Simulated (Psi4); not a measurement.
**OMP2/def2-TZVP (core potential, density fitting for correlation) run of AgH3O2 (SMILES [OH][Ag-][OH2+])**

What is the energy change on altering one bond length of AgH3O2 at OMP2/def2-TZVP (core potential, density fitting for correlation)? 

The calculation is run with Psi4 1.11.

## 1. The molecule

AgH3O2 has 6 atoms, charge 0, and is taken as a singlet. SMILES: `[OH][Ag-][OH2+]`. The shape comes from GFN2-xTB, which is rough for such elements, and wasn't checked as a minimum. This is one conformer, not always the lowest.

Bond lengths: O1–Ag2 2.005 Å, Ag2–O3 2.315 Å, O1–H4 0.958 Å, O3–H5 0.958 Å, O3–H6 0.958 Å. Angles: O1–Ag2–O3 173.5°, Ag2–O1–H4 116.7°, Ag2–O3–H5 125.9°, Ag2–O3–H6 124.2°, H5–O3–H6 108.1°.

## 2. A single-point energy at OMP2/def2-TZVP (core potential, density fitting for correlation)

File calc.py:

```python
import psi4

psi4.set_memory(1600000000)
psi4.set_num_threads(1)
psi4.core.set_output_file('output.dat', False)

molecule = psi4.geometry("""
O     -2.87119318    -3.77338623    -1.23845091
Ag    -0.68568712    -0.81787347    -0.32280302
O      2.03497047     2.30440763     1.08702716
H     -4.11470856    -3.49863895    -2.52431505
H      3.46456719     2.95305612     0.18456955
H      2.17203231     2.83239710     2.81397227
units bohr
symmetry c1
""")

options = {'puream': True, 'e_convergence': 1e-09, 'd_convergence': 1e-08, 'scf_type': 'pk', 'num_frozen_docc': 2}
psi4.set_options(options)

e_tot = psi4.energy("omp2/def2-TZVP", molecule=molecule)
print(f'omp2/def2-TZVP energy: {e_tot:.10f} Eh')
```

Launch:

```console
python calc.py
```

output.dat:

```text
[...]
    !!!  WARNING: ECP capability is in beta. Please check occupations closely.  !!!
[...]
  Running in c1 symmetry.
[...]
  Nuclear repulsion =  109.768627465532589
[...]
  Multiplicity = 1
[...]
  Nalpha       = 19
  Nbeta        = 19
[...]
    Number of basis functions: 120
[...]
   @RHF iter   1:  -297.38051474705031   -1.08460e+00   6.54510e-03 ADIIS/DIIS
[...]
   @RHF iter  14:  -297.63913139519480   -5.40012e-12   3.50218e-09 DIIS
[...]
    Orbital Energies [Eh]
    ---------------------
    Doubly Occupied:
       1A    -20.639444     2A    -20.425302     3A     -4.314846
       4A     -2.768717     5A     -2.768250     6A     -2.768079
       7A     -1.427147     8A     -1.163752     9A     -0.799680
      10A     -0.682673    11A     -0.593976    12A     -0.552111
      13A     -0.503513    14A     -0.494309    15A     -0.494233
      16A     -0.493494    17A     -0.443265    18A     -0.354258
      19A     -0.341563
[...]
  @RHF Final Energy:  -297.63913139519480
   => Energetics <=
    Nuclear Repulsion Energy =            109.7686274655325889
    One-Electron Energy =                -690.7582944696503091
    Two-Electron Energy =                 283.3505356089228826
    Total Energy =                       -297.6391313951947950
[...]
 Multipole Moments:
 ------------------------------------------------------------------------------------
     Multipole            Electronic (a.u.)      Nuclear  (a.u.)        Total (a.u.)
 ------------------------------------------------------------------------------------
 L = 1.  Multiply by 2.5417464519 to convert [e a0] to [Debye]
 Dipole X            :         -2.6449109            4.6024254            1.9575145
 Dipole Y            :         -1.3348415            4.0811188            2.7462773
 Dipole Z            :         -2.1801303            2.8903128            0.7101826
 Magnitude           :                                                    3.4464854
[...]
	Warning: cc_lambda option is changed to TRUE
	For this residual convergence, default PCG convergence is:     1.00e-07
[...]
	DF-MP2 Total Energy (a.u.)         :  -298.62928148435225
[...]
	DF-MP2 Total Energy (a.u.)         :  -298.64361305032764
[...]
	DF-OMP2 Total Energy (a.u.)        :  -298.64361305039228
[...]
```

The script printed:

```text
omp2/def2-TZVP energy: -298.6436130504 Eh
```

Wall time 52 s (1 thread of Intel Xeon 6975P-C (Granite Rapids), shared host); peak memory 0.6 GiB.

## 3. The distorted shape at the same level

File run_ase.py:

```python
import numpy as np
from ase.calculators.psi4 import Psi4
from ase import Atoms

mol = Atoms(['O', 'Ag', 'O', 'H', 'H', 'H'], positions=[
    [-1.190372, -2.069480, -0.315158],
    [-0.033852, -0.505490, 0.169382],
    [1.405858, 1.146750, 0.915432],
    [-2.177410, -1.851400, -1.335810],
    [2.162368, 1.490000, 0.437872],
    [1.478388, 1.426150, 1.829292],
])
calc = Psi4(atoms=mol, method='omp2', basis='def2-TZVP', memory='1600MB', num_threads=1, charge=0, multiplicity=1, label='agh3o2', reference='rhf')
calc.psi4.set_options({'puream': True, 'e_convergence': 1e-09, 'd_convergence': 1e-08, 'scf_type': 'pk', 'num_frozen_docc': 2})
mol.calc = calc

print(f'energy: {mol.get_potential_energy():.6f} eV')
```

Launch:

```console
python run_ase.py
```

agh3o2.dat:

```text
[...]
    !!!  WARNING: ECP capability is in beta. Please check occupations closely.  !!!
[...]
  Running in c1 symmetry.
[...]
  Nuclear repulsion =  107.749708146664958
[...]
  Multiplicity = 1
[...]
  Nalpha       = 19
  Nbeta        = 19
[...]
    Number of basis functions: 120
[...]
   @RHF iter   1:  -297.19573678483914   -1.15183e+00   7.02972e-03 DIIS/ADIIS
[...]
   @RHF iter  16:  -297.53417902553588   -2.67164e-12   2.54981e-09 DIIS
[...]
    Orbital Energies [Eh]
    ---------------------
    Doubly Occupied:
       1A    -20.641529     2A    -20.476540     3A     -4.320059
       4A     -2.774126     5A     -2.773641     6A     -2.773477
       7A     -1.429232     8A     -1.108766     9A     -0.801755
      10A     -0.684537    11A     -0.596114    12A     -0.510796
      13A     -0.508500    14A     -0.499689    15A     -0.499479
      16A     -0.497685    17A     -0.381009    18A     -0.364941
      19A     -0.349928
[...]
  @RHF Final Energy:  -297.53417902553588
   => Energetics <=
    Nuclear Repulsion Energy =            107.7497081466649576
    One-Electron Energy =                -686.5841690897821081
    Two-Electron Energy =                 281.3002819175812874
    Total Energy =                       -297.5341790255358774
[...]
 Multipole Moments:
 ------------------------------------------------------------------------------------
     Multipole            Electronic (a.u.)      Nuclear  (a.u.)        Total (a.u.)
 ------------------------------------------------------------------------------------
 L = 1.  Multiply by 2.5417464519 to convert [e a0] to [Debye]
 Dipole X            :         -2.0422919            4.1484824            2.1061905
 Dipole Y            :         -1.4157500            4.1814146            2.7656645
 Dipole Z            :         -1.5780246            2.4209107            0.8428861
 Magnitude           :                                                    3.5770652
[...]
	Warning: cc_lambda option is changed to TRUE
	For this residual convergence, default PCG convergence is:     1.00e-07
[...]
	DF-MP2 Total Energy (a.u.)         :  -298.54267356443711
[...]
	DF-MP2 Total Energy (a.u.)         :  -298.56632603286704
[...]
	DF-OMP2 Total Energy (a.u.)        :  -298.56632603283003
[...]
```

Standard output:

```text
energy: -8124.403552 eV
```

It took 58 s on 1 thread of Intel Xeon 6975P-C (Granite Rapids), shared host; peak memory 0.61 GiB.

## 4. What came out

At OMP2/def2-TZVP (core potential, density fitting for correlation), 2 core orbitals frozen:

```
                                                         quantity          value
                                        first shape: total energy  -298.64361 Eh
                 first shape: HOMO energy (Hartree–Fock orbitals)       -9.29 eV
                 first shape: LUMO energy (Hartree–Fock orbitals)        1.19 eV
               first shape: HOMO–LUMO gap (Hartree–Fock orbitals)       10.49 eV
         first shape: correlation energy (2 core orbitals frozen)    -1004.5 mEh
                                    distorted shape: total energy  -298.56633 Eh
             distorted shape: HOMO energy (Hartree–Fock orbitals)       -9.52 eV
             distorted shape: LUMO energy (Hartree–Fock orbitals)        1.10 eV
           distorted shape: HOMO–LUMO gap (Hartree–Fock orbitals)       10.62 eV
     distorted shape: correlation energy (2 core orbitals frozen)    -1032.1 mEh
energy change with the O1–H4 bond stretched from 0.958 to 1.437 Å       2.103 eV
```

With the O1–H4 bond stretched from 0.958 to 1.437 Å the energy rises by 2.10 eV (48 kcal/mol). The first shape isn't relaxed at this level, so the change isn't measured from a minimum.
